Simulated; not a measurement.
Born–Oppenheimer molecular dynamics of a periodic cell of 28 atoms, AlSi8Cl3O16 (surface SiO2(110), adsorbate AlCl3). It starts from a relaxed structure.

Level of theory: DFT PBE, scalar-relativistic, plane waves, PAW. Settings: accuracy low, PAW set soft_1, cutoff 420 eV, k mesh 2x2x1, fermi-dirac smearing 0.05 eV, no spin polarisation.

```json
{
  "ensemble": "NVT, Langevin thermostat",
  "time step": "1 fs",
  "steps asked": "250",
  "set temperature": "900 K",
  "friction": "0.05 /fs",
  "atoms held": "1, 2, 4, 6, 13, 14, 16, 18",
  "seed": "507726"
}
```

Frames 10 fs apart, positions in Å, forces in eV/Å.

Velocities at 50 fs (Å/ps):

```
Si 0.00 0.00 0.00
Si 0.00 0.00 0.00
O 0.67 1.45 2.81
O 0.00 0.00 0.00
O 0.99 -0.47 4.88
O 0.00 0.00 0.00
Si -0.06 9.12 -3.64
Si -4.45 0.83 1.96
O 1.67 -10.23 11.24
O 5.04 -7.55 -7.39
O -6.58 5.35 0.79
O -1.91 -1.78 -1.75
Si 0.00 0.00 0.00
Si 0.00 0.00 0.00
O 6.20 1.69 0.39
O 0.00 0.00 0.00
O -0.02 10.83 -6.72
O 0.00 0.00 0.00
Si -4.85 4.13 -4.61
Si 6.18 1.10 -5.42
O -7.00 7.63 -7.22
O 0.63 6.26 -6.24
O -2.00 -5.11 1.00
O -15.44 -9.80 3.23
Al 3.68 2.43 3.72
Cl -3.20 -4.41 -5.27
Cl -3.72 1.75 0.61
Cl -6.19 -11.41 0.69
```

```xyz
28
Lattice="5.8780 0.0000 0.0000 0.0000 5.3204 0.0000 0.0000 0.0000 15.7489" Properties=species:S:1:pos:R:3:forces:R:3 time_fs=50 energy_less_start_eV=2.557 T=752
Si 0.000 0.000 1.000 -0.18 0.48 5.89
Si 2.939 1.330 1.000 0.47 -0.34 0.67
O 0.054 0.158 2.819 -1.24 -2.30 -1.37
O 1.129 1.330 1.000 -0.92 0.59 -2.27
O 2.993 0.005 2.230 -0.66 0.12 -1.88
O 4.749 1.330 1.000 1.62 -0.13 -2.92
Si 2.892 -0.031 4.034 -1.23 2.30 0.73
Si 0.075 1.321 4.171 -1.78 -1.23 0.62
O 2.409 -0.083 5.914 0.80 0.57 -0.29
O 4.065 1.349 4.111 -1.07 -0.61 0.37
O 0.019 -0.029 5.183 -0.61 -1.65 -0.79
O 1.802 1.393 3.994 -0.85 -1.15 -1.05
Si 0.000 2.660 1.000 -0.40 0.05 5.61
Si 2.939 3.990 1.000 0.37 0.52 0.52
O -0.057 2.795 2.761 0.03 -2.81 -2.21
O 1.129 3.990 1.000 -0.96 0.22 -2.26
O 3.109 2.669 2.084 -1.86 -0.28 -1.44
O 4.749 3.990 1.000 1.66 0.95 -2.93
Si 2.826 2.628 4.412 1.36 0.25 2.00
Si -0.178 3.919 3.909 0.89 4.10 3.41
O 2.597 2.620 6.078 0.75 0.42 -2.04
O 3.882 3.980 4.005 2.91 -1.02 0.75
O -0.075 2.687 5.120 0.55 1.51 0.55
O 1.652 3.999 4.013 1.37 -0.55 -0.41
Al 1.362 3.797 6.329 -2.15 -0.06 1.05
Cl 0.421 2.090 8.077 -0.21 0.75 0.88
Cl 3.569 5.377 7.158 0.50 -0.05 0.31
Cl 0.289 4.841 8.469 0.84 -0.66 -1.51
28
Lattice="5.8780 0.0000 0.0000 0.0000 5.3204 0.0000 0.0000 0.0000 15.7489" Properties=species:S:1:pos:R:3:forces:R:3 time_fs=60 energy_less_start_eV=2.320 T=948
Si 0.000 0.000 1.000 -0.21 0.32 5.17
Si 2.939 1.330 1.000 0.34 -0.54 -0.04
O 0.016 0.159 2.778 -0.83 -2.48 0.05
O 1.129 1.330 1.000 -0.79 0.42 -2.41
O 2.970 0.008 2.216 -0.60 0.29 -1.33
O 4.749 1.330 1.000 1.28 -0.13 -2.94
Si 2.889 0.047 4.013 -1.13 -1.63 0.70
Si -0.009 1.276 4.179 -0.46 1.03 1.25
O 2.421 -0.181 5.997 0.26 1.89 -2.01
O 4.055 1.272 4.102 -1.10 1.53 0.38
O -0.047 -0.056 5.211 0.07 -1.19 -1.34
O 1.752 1.312 4.007 0.39 0.73 -0.68
Si 0.000 2.660 1.000 -0.32 0.08 5.27
Si 2.939 3.990 1.000 0.14 2.33 -1.16
O -0.031 2.776 2.702 -0.51 -1.28 0.85
O 1.129 3.990 1.000 -0.86 0.53 -2.50
O 3.080 2.734 2.001 -1.50 -2.69 0.86
O 4.749 3.990 1.000 1.57 1.20 -3.15
Si 2.833 2.665 4.414 0.20 -0.50 0.42
Si -0.118 3.995 3.913 -0.40 -0.06 2.31
O 2.531 2.646 5.981 1.24 -0.59 0.46
O 3.921 3.999 4.012 0.67 -0.50 0.37
O -0.115 2.683 5.162 0.27 0.72 -1.08
O 1.603 3.918 4.067 2.94 1.48 -1.27
Al 1.337 3.816 6.389 -2.78 -1.10 0.91
Cl 0.392 2.024 8.081 -0.09 0.54 0.88
Cl 3.545 5.407 7.154 1.27 0.17 1.49
Cl 0.293 4.741 8.447 0.94 -0.55 -1.46
28
Lattice="5.8780 0.0000 0.0000 0.0000 5.3204 0.0000 0.0000 0.0000 15.7489" Properties=species:S:1:pos:R:3:forces:R:3 time_fs=70 energy_less_start_eV=1.703 T=1104
Si 0.000 0.000 1.000 -0.28 0.09 4.40
Si 2.939 1.330 1.000 0.08 -1.32 -1.52
O -0.073 0.026 2.757 -0.17 -0.10 1.55
O 1.129 1.330 1.000 -1.04 -0.24 -2.45
O 2.934 0.023 2.144 -0.24 -0.25 0.66
O 4.749 1.330 1.000 1.06 -0.35 -2.89
Si 2.809 0.090 3.999 0.51 -4.58 1.10
Si -0.066 1.237 4.173 -0.12 2.96 0.41
O 2.494 -0.221 5.855 -0.13 1.24 0.53
O 3.971 1.279 4.160 0.47 1.42 -0.10
O -0.021 -0.090 5.236 -0.48 0.57 -1.16
O 1.690 1.294 3.971 -0.21 1.85 -0.38
Si 0.000 2.660 1.000 -0.24 0.00 5.26
Si 2.939 3.990 1.000 0.12 2.14 -1.64
O -0.032 2.699 2.691 -0.44 -0.25 2.12
O 1.129 3.990 1.000 -0.95 0.53 -2.52
O 2.981 2.679 1.944 -0.50 -0.80 1.83
O 4.749 3.990 1.000 1.05 0.66 -3.00
Si 2.838 2.660 4.448 0.25 0.75 0.77
Si -0.134 4.060 3.975 -0.19 -3.15 -0.21
O 2.524 2.659 6.021 0.66 -0.93 0.23
O 3.967 3.994 4.037 -0.89 0.22 -0.47
O -0.159 2.754 5.107 1.02 -1.21 0.24
O 1.680 3.957 4.115 0.48 0.84 -2.51
Al 1.252 3.769 6.439 -0.86 -0.14 -0.07
Cl 0.375 2.002 8.092 -0.04 0.33 0.74
Cl 3.502 5.476 7.156 0.34 0.07 0.30
Cl 0.336 4.686 8.405 0.73 -0.35 -1.19
28
Lattice="5.8780 0.0000 0.0000 0.0000 5.3204 0.0000 0.0000 0.0000 15.7489" Properties=species:S:1:pos:R:3:forces:R:3 time_fs=80 energy_less_start_eV=2.078 T=507
Si 0.000 0.000 1.000 -0.34 -0.10 4.61
Si 2.939 1.330 1.000 -0.07 -2.38 -2.13
O -0.172 -0.081 2.757 0.74 1.95 1.31
O 1.129 1.330 1.000 -1.61 -0.48 -2.44
O 2.852 -0.015 2.126 0.64 0.20 0.75
O 4.749 1.330 1.000 0.99 -0.42 -2.65
Si 2.751 0.015 3.960 2.98 1.16 1.18
Si -0.077 1.276 4.138 -0.37 0.72 -0.62
O 2.503 -0.155 5.788 -0.69 0.34 1.42
O 3.922 1.332 4.223 0.80 -0.75 -0.93
O -0.006 -0.124 5.199 -0.49 1.24 -0.51
O 1.673 1.353 3.856 -0.21 0.62 0.87
Si 0.000 2.660 1.000 -0.23 0.10 5.35
Si 2.939 3.990 1.000 0.05 0.37 -0.99
O -0.072 2.712 2.710 -0.03 -0.97 1.28
O 1.129 3.990 1.000 -1.15 0.25 -2.61
O 2.909 2.598 1.961 0.28 2.46 1.24
O 4.749 3.990 1.000 0.57 0.17 -3.16
Si 2.859 2.679 4.495 0.24 -0.06 0.89
Si -0.150 4.016 4.004 -0.72 -0.55 -2.87
O 2.566 2.667 6.116 -0.49 0.13 -1.39
O 3.962 3.967 3.991 -0.31 0.47 0.07
O -0.204 2.747 5.014 2.24 -1.72 3.26
O 1.794 4.040 4.082 -4.01 -3.14 -1.93
Al 1.174 3.731 6.419 0.30 0.26 0.08
Cl 0.372 2.005 8.074 -0.09 0.05 0.62
Cl 3.439 5.523 7.140 0.56 0.08 0.21
Cl 0.367 4.635 8.364 0.42 0.01 -0.95
28
Lattice="5.8780 0.0000 0.0000 0.0000 5.3204 0.0000 0.0000 0.0000 15.7489" Properties=species:S:1:pos:R:3:forces:R:3 time_fs=90 energy_less_start_eV=1.574 T=704
Si 0.000 0.000 1.000 -0.22 -0.31 4.81
Si 2.939 1.330 1.000 -0.22 -1.20 -0.65
O -0.122 -0.133 2.759 0.21 3.02 -0.28
O 1.129 1.330 1.000 -1.64 -0.28 -2.33
O 2.824 -0.040 2.148 1.02 0.77 0.06
O 4.749 1.330 1.000 1.00 -0.48 -2.40
Si 2.768 -0.053 3.981 0.59 2.42 0.87
Si -0.045 1.296 4.110 -0.26 -0.05 -0.74
O 2.457 -0.144 5.830 -1.26 -0.20 -0.55
O 3.896 1.348 4.220 1.47 -1.64 -1.20
O -0.020 -0.085 5.131 -0.22 -0.26 0.06
O 1.671 1.372 3.783 0.44 -0.76 1.61
Si 0.000 2.660 1.000 -0.18 0.17 5.50
Si 2.939 3.990 1.000 -0.02 0.84 -1.00
O -0.088 2.684 2.741 -0.42 -0.95 0.19
O 1.129 3.990 1.000 -1.34 -0.02 -2.81
O 2.914 2.662 1.989 0.36 -0.25 0.02
O 4.749 3.990 1.000 0.68 0.11 -3.19
Si 2.894 2.682 4.499 -0.76 -0.95 0.24
Si -0.143 4.001 3.953 -0.30 -1.53 -0.52
O 2.630 2.654 6.102 -1.47 1.08 -0.88
O 3.970 3.993 3.966 -0.76 -0.28 0.73
O -0.182 2.673 5.050 1.64 1.50 2.32
O 1.716 3.930 4.006 -0.65 -0.29 -0.48
Al 1.126 3.717 6.372 0.99 -0.46 0.10
Cl 0.390 1.999 8.094 0.00 0.03 0.51
Cl 3.400 5.588 7.113 1.16 -0.04 0.93
Cl 0.427 4.630 8.346 0.15 0.01 -0.91
28
Lattice="5.8780 0.0000 0.0000 0.0000 5.3204 0.0000 0.0000 0.0000 15.7489" Properties=species:S:1:pos:R:3:forces:R:3 time_fs=100 energy_less_start_eV=1.435 T=684
Si 0.000 0.000 1.000 0.03 0.00 5.02
Si 2.939 1.330 1.000 -0.31 -1.31 -0.73
O -0.009 -0.036 2.768 -1.21 0.30 -0.64
O 1.129 1.330 1.000 -1.55 -0.11 -2.58
O 2.825 -0.080 2.122 1.02 1.54 0.91
O 4.749 1.330 1.000 0.76 -0.47 -2.54
Si 2.799 -0.036 4.011 -1.35 1.18 0.00
Si -0.030 1.323 4.100 -0.15 -0.43 -0.04
O 2.384 -0.054 5.817 -0.45 -0.78 0.08
O 3.900 1.290 4.118 1.71 0.50 -0.10
O -0.066 -0.103 5.072 0.00 0.51 1.16
O 1.680 1.355 3.775 0.79 -0.46 1.69
Si 0.000 2.660 1.000 -0.07 -0.12 5.21
Si 2.939 3.990 1.000 -0.14 0.45 -1.50
O -0.133 2.609 2.756 -0.41 0.69 0.88
O 1.129 3.990 1.000 -1.73 -0.29 -2.74
O 2.872 2.664 1.985 0.76 -0.40 0.19
O 4.749 3.990 1.000 0.92 0.09 -2.61
Si 2.874 2.686 4.474 -1.05 -2.30 -0.39
Si -0.175 3.992 3.943 0.81 -1.35 -0.27
O 2.642 2.600 6.061 -1.33 1.98 -0.28
O 3.970 3.975 3.970 -1.58 -0.37 0.57
O -0.098 2.660 5.201 0.02 0.97 -0.63
O 1.611 3.853 4.003 2.78 1.49 -0.27
Al 1.144 3.747 6.361 0.82 -0.93 -0.15
Cl 0.392 1.955 8.156 0.15 0.47 0.43
Cl 3.409 5.599 7.120 0.70 -0.36 0.22
Cl 0.456 4.683 8.341 0.08 -0.52 -0.89
28
Lattice="5.8780 0.0000 0.0000 0.0000 5.3204 0.0000 0.0000 0.0000 15.7489" Properties=species:S:1:pos:R:3:forces:R:3 time_fs=110 energy_less_start_eV=1.646 T=792
Si 0.000 0.000 1.000 0.05 0.51 5.30
Si 2.939 1.330 1.000 -0.12 -2.31 -1.75
O 0.027 0.080 2.773 -1.35 -2.37 -0.52
O 1.129 1.330 1.000 -1.79 0.25 -2.80
O 2.829 -0.015 2.105 0.72 -0.09 0.75
O 4.749 1.330 1.000 0.67 -0.17 -2.80
Si 2.731 0.010 4.012 -0.03 -0.89 0.61
Si -0.028 1.339 4.116 -1.13 -0.60 0.76
O 2.317 -0.040 5.819 0.61 -0.20 1.13
O 3.946 1.249 4.034 -0.42 1.18 1.09
O -0.060 -0.058 5.091 -0.21 -0.84 0.22
O 1.678 1.391 3.876 0.87 -0.52 0.42
Si 0.000 2.660 1.000 -0.26 -0.51 5.30
Si 2.939 3.990 1.000 -0.34 0.34 -0.78
O -0.279 2.563 2.862 1.11 2.13 -1.20
O 1.129 3.990 1.000 -1.92 -0.46 -2.18
O 2.825 2.596 1.966 1.09 2.47 0.69
O 4.749 3.990 1.000 1.00 -0.06 -1.96
Si 2.838 2.636 4.434 -0.44 -0.93 1.53
Si -0.248 3.967 3.971 1.26 0.33 0.90
O 2.591 2.666 6.062 -0.23 0.73 -1.01
O 3.858 3.979 3.978 1.72 -0.09 0.29
O -0.085 2.688 5.273 -0.47 0.86 -1.37
O 1.672 3.823 3.986 -0.99 2.52 -1.14
Al 1.159 3.745 6.414 0.72 -0.86 -0.58
Cl 0.391 1.921 8.169 0.21 0.59 0.52
Cl 3.445 5.579 7.147 -0.18 -0.39 -0.85
Cl 0.494 4.688 8.345 -0.15 -0.60 -0.56
28
Lattice="5.8780 0.0000 0.0000 0.0000 5.3204 0.0000 0.0000 0.0000 15.7489" Properties=species:S:1:pos:R:3:forces:R:3 time_fs=120 energy_less_start_eV=2.288 T=628
Si 0.000 0.000 1.000 -0.22 0.46 5.89
Si 2.939 1.330 1.000 -0.01 -0.83 -0.89
O -0.036 0.070 2.789 -0.61 -1.40 -0.82
O 1.129 1.330 1.000 -1.81 0.55 -2.45
O 2.833 0.080 2.172 0.60 -1.84 -0.48
O 4.749 1.330 1.000 0.89 -0.03 -2.94
Si 2.747 -0.003 4.006 0.11 -1.91 1.19
Si -0.032 1.361 4.151 -1.65 -1.65 0.73
O 2.316 -0.047 5.899 0.16 -0.03 -0.19
O 3.963 1.281 4.031 -1.00 0.56 1.69
O -0.072 -0.063 5.113 -0.19 0.17 -0.24
O 1.720 1.411 3.957 -3.21 -2.84 -1.16
Si 0.000 2.660 1.000 -0.58 -0.41 5.33
Si 2.939 3.990 1.000 -0.28 0.82 -0.02
O -0.379 2.604 2.882 2.55 0.76 -1.19
O 1.129 3.990 1.000 -1.78 -0.38 -1.94
O 2.862 2.627 2.022 0.59 1.40 -0.29
O 4.749 3.990 1.000 1.04 0.10 -2.15
Si 2.758 2.525 4.372 2.24 5.45 3.48
Si -0.317 3.940 3.992 2.22 2.44 1.18
O 2.481 2.745 6.050 2.43 -1.74 -2.36
O 3.858 3.999 4.027 0.45 -0.80 0.34
O -0.083 2.754 5.301 -0.84 -0.60 -1.84
O 1.653 3.894 3.954 -0.50 0.88 -0.99
Al 1.127 3.635 6.452 -0.82 1.00 -0.02
Cl 0.372 1.911 8.135 0.17 0.49 0.68
Cl 3.425 5.567 7.152 0.26 -0.11 -0.23
Cl 0.475 4.670 8.322 -0.22 -0.48 -0.30
```

Of the whole run (250 fs, mean temperature of the second half 925 K): A run of 0.25 ps of so small a system gives no equilibrium averages. Limits of this set-up: coarse k mesh, thin slab, slab without dipole correction, no dispersion correction for a molecule that may bind weakly, a typed lattice constant that wasn't relaxed here, low accuracy level.

Time of the run: 24 min on 2 threads of Arm Neoverse V1, with other jobs on the host, peak memory 1 GiB.
